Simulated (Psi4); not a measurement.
# CH2IN (SMILES [H]/N=C/I) at CCSD(T)/def2-SVPD (core potential)

What is the energy change on altering one bond length of CH2IN at CCSD(T)/def2-SVPD (core potential)? 

The calculation is run with Psi4 1.11.

### Step 1. The system as given

CH2IN has 5 atoms, charge 0, and is taken as a singlet. SMILES: `[H]/N=C/I`. The shape is that of a PBE0-D4/def2-TZVP optimisation.

Bond lengths: N1–C2 1.245 Å, C2–I3 2.104 Å, N1–H4 1.021 Å, C2–H5 1.091 Å. Angles: N1–C2–I3 121.0°, N1–C2–H5 128.0°, I3–C2–H5 110.9°, C2–N1–H4 111.4°.

### Step 2. The energy at CCSD(T)/def2-SVPD (core potential)

input.dat reads:

```
memory 1600 mb

molecule molecule1 {
  0 1
  N     -0.913900    -0.414800     0.180800
  C      0.210000     0.070700    -0.047700
  I      1.876500    -0.452200     1.126100
  H     -1.612100    -0.060800    -0.474900
  H      0.489400     0.783400    -0.825700
  symmetry c1
}

set basis def2-SVPD
set reference rhf
set puream true
set e_convergence 1e-09
set d_convergence 1e-08
set scf_type pk
set num_frozen_docc 6

energy_value, wavefunction = energy("ccsd(t)", return_wfn=True)
```

The run is started by

```
$ psi4 input.dat output.dat -n 1
```

output.dat:

```text
[...]
    !!!  WARNING: ECP capability is in beta. Please check occupations closely.  !!!
[...]
  Running in c1 symmetry.
[...]
  Nuclear repulsion =  105.556119490013174
[...]
  Multiplicity = 1
[...]
  Nalpha       = 20
  Nbeta        = 20
[...]
    Number of basis functions: 91
[...]
   @RHF iter   1:  -389.76171919608686   -2.73326e+00   7.33836e-03 DIIS/ADIIS
[...]
   @RHF iter  13:  -390.03392941751076   -5.28644e-12   4.42843e-09 DIIS
[...]
    Orbital Energies [Eh]
    ---------------------
    Doubly Occupied:
       1A    -15.594731     2A    -11.352950     3A     -7.743762
       4A     -5.600214     5A     -5.588263     6A     -5.587739
       7A     -2.296000     8A     -2.290547     9A     -2.289950
      10A     -2.277742    11A     -2.277737    12A     -1.242219
      13A     -0.940606    14A     -0.792858    15A     -0.730316
      16A     -0.558977    17A     -0.508166    18A     -0.426960
      19A     -0.377102    20A     -0.371022
[...]
  @RHF Final Energy:  -390.03392941751076
   => Energetics <=
    Nuclear Repulsion Energy =            105.5561194900131738
    One-Electron Energy =                -853.4843754107355380
    Two-Electron Energy =                 357.8943265032115733
    Total Energy =                       -390.0339294175107625
[...]
 Multipole Moments:
 ------------------------------------------------------------------------------------
     Multipole            Electronic (a.u.)      Nuclear  (a.u.)        Total (a.u.)
 ------------------------------------------------------------------------------------
 L = 1.  Multiply by 2.5417464519 to convert [e a0] to [Debye]
 Dipole X            :         33.6256568          -33.8011342           -0.1754773
 Dipole Y            :         -4.7867182            5.3810112            0.5942930
 Dipole Z            :         16.6691834          -17.4491631           -0.7799797
 Magnitude           :                                                    0.9961650
[...]
      * MP2 total energy                      = -390.472404144470204
[...]
      * CCSD total energy                     = -390.493688878512842
[...]
      * CCSD(T) total energy                  = -390.511912061646797
[...]
```

Wall time 34 s (1 thread of Intel Xeon 6975P-C (Granite Rapids), shared host); peak memory 0.6 GiB.

### Step 3. The distorted shape, same level

ch2in.xyz reads:

```xyz
5
CH2IN
N     -1.475821    -0.657538     0.295044
C      0.210000     0.070700    -0.047700
I      1.876500    -0.452200     1.126100
H     -2.174021    -0.303538    -0.360656
H      0.489400     0.783400    -0.825700
```

run_ase.py reads:

```python
import numpy as np
from ase.calculators.psi4 import Psi4
from ase.io import read

a = read('ch2in.xyz')
calc = Psi4(atoms=a, method='ccsd(t)', basis='def2-SVPD', memory='1600MB', num_threads=1, charge=0, multiplicity=1, label='calc')
calc.psi4.set_options({'puream': True, 'e_convergence': 1e-09, 'd_convergence': 1e-08, 'scf_type': 'pk', 'num_frozen_docc': 6})
a.calc = calc

print(f'energy: {a.get_potential_energy():.6f} eV')
```

The run is started by

```
$ python run_ase.py
```

calc.dat:

```text
[...]
    !!!  WARNING: ECP capability is in beta. Please check occupations closely.  !!!
[...]
  Running in c1 symmetry.
[...]
  Nuclear repulsion =   93.760440520494441
[...]
  Multiplicity = 1
[...]
  Nalpha       = 20
  Nbeta        = 20
[...]
    Number of basis functions: 91
[...]
   @RHF iter   1:  -389.56565195270099   -3.40979e+00   7.03624e-03 ADIIS/DIIS
[...]
   @RHF iter  19:  -389.81769652348282   -1.87015e-11   4.92357e-09 DIIS
[...]
    Orbital Energies [Eh]
    ---------------------
    Doubly Occupied:
       1A    -15.602717     2A    -11.418067     3A     -7.782973
       4A     -5.639914     5A     -5.627873     6A     -5.625670
       7A     -2.335761     8A     -2.330724     9A     -2.328447
      10A     -2.316037    11A     -2.315954    12A     -1.043444
      13A     -0.977837    14A     -0.831648    15A     -0.605493
      16A     -0.513408    17A     -0.439439    18A     -0.432018
      19A     -0.391332    20A     -0.345953
[...]
  @RHF Final Energy:  -389.81769652348282
   => Energetics <=
    Nuclear Repulsion Energy =             93.7604405204944413
    One-Electron Energy =                -829.3468534782052757
    Two-Electron Energy =                 345.7687164342280539
    Total Energy =                       -389.8176965234828231
[...]
 Multipole Moments:
 ------------------------------------------------------------------------------------
     Multipole            Electronic (a.u.)      Nuclear  (a.u.)        Total (a.u.)
 ------------------------------------------------------------------------------------
 L = 1.  Multiply by 2.5417464519 to convert [e a0] to [Debye]
 Dipole X            :         39.1757886          -38.1806317            0.9951569
 Dipole Y            :         -2.7888289            3.4891608            0.7003319
 Dipole Z            :         16.0270744          -16.5587687           -0.5316942
 Magnitude           :                                                    1.3279687
[...]
      * MP2 total energy                      = -390.292427496022810
[...]
      * CCSD total energy                     = -390.328278514627755
[...]
      * CCSD(T) total energy                  = -390.370094788262122
```

The script printed:

```text
energy: -10622.511342 eV
```

Wall time 40 s (1 thread of Intel Xeon 6975P-C (Granite Rapids), shared host); peak memory 0.61 GiB.

### Step 4. Outcome

At CCSD(T)/def2-SVPD (core potential), 6 core orbitals frozen:

| quantity | value |
| --- | --- |
| first shape: total energy | -390.51191 Eh |
| first shape: HOMO energy (Hartree–Fock orbitals) | -10.10 eV |
| first shape: LUMO energy (Hartree–Fock orbitals) | 1.57 eV |
| first shape: HOMO–LUMO gap (Hartree–Fock orbitals) | 11.67 eV |
| first shape: correlation energy (6 core orbitals frozen) | -478.0 mEh |
| first shape: (T) correction | -18.22 mEh |
| first shape: T1 diagnostic | 0.011 |
| distorted shape: total energy | -390.37009 Eh |
| distorted shape: HOMO energy (Hartree–Fock orbitals) | -9.41 eV |
| distorted shape: LUMO energy (Hartree–Fock orbitals) | 0.07 eV |
| distorted shape: HOMO–LUMO gap (Hartree–Fock orbitals) | 9.49 eV |
| distorted shape: correlation energy (6 core orbitals frozen) | -552.4 mEh |
| distorted shape: (T) correction | -41.82 mEh |
| distorted shape: T1 diagnostic | 0.067 |
| energy change with the N1–C2 bond stretched from 1.245 to 1.868 Å | 3.859 eV |

In words: With the N1–C2 bond stretched from 1.245 to 1.868 Å the energy rises by 3.86 eV (372 kJ/mol). The first shape isn't relaxed at this level, so the change isn't measured from a minimum. A restricted reference can't describe the breaking bond well at this length. The triples (first shape) make up 3.8 % of the correlation energy. The T1 diagnostic (distorted shape) of 0.067 is above the customary mark for such species, so a single reference may not serve. The triples (distorted shape) make up 7.6 % of the correlation energy.
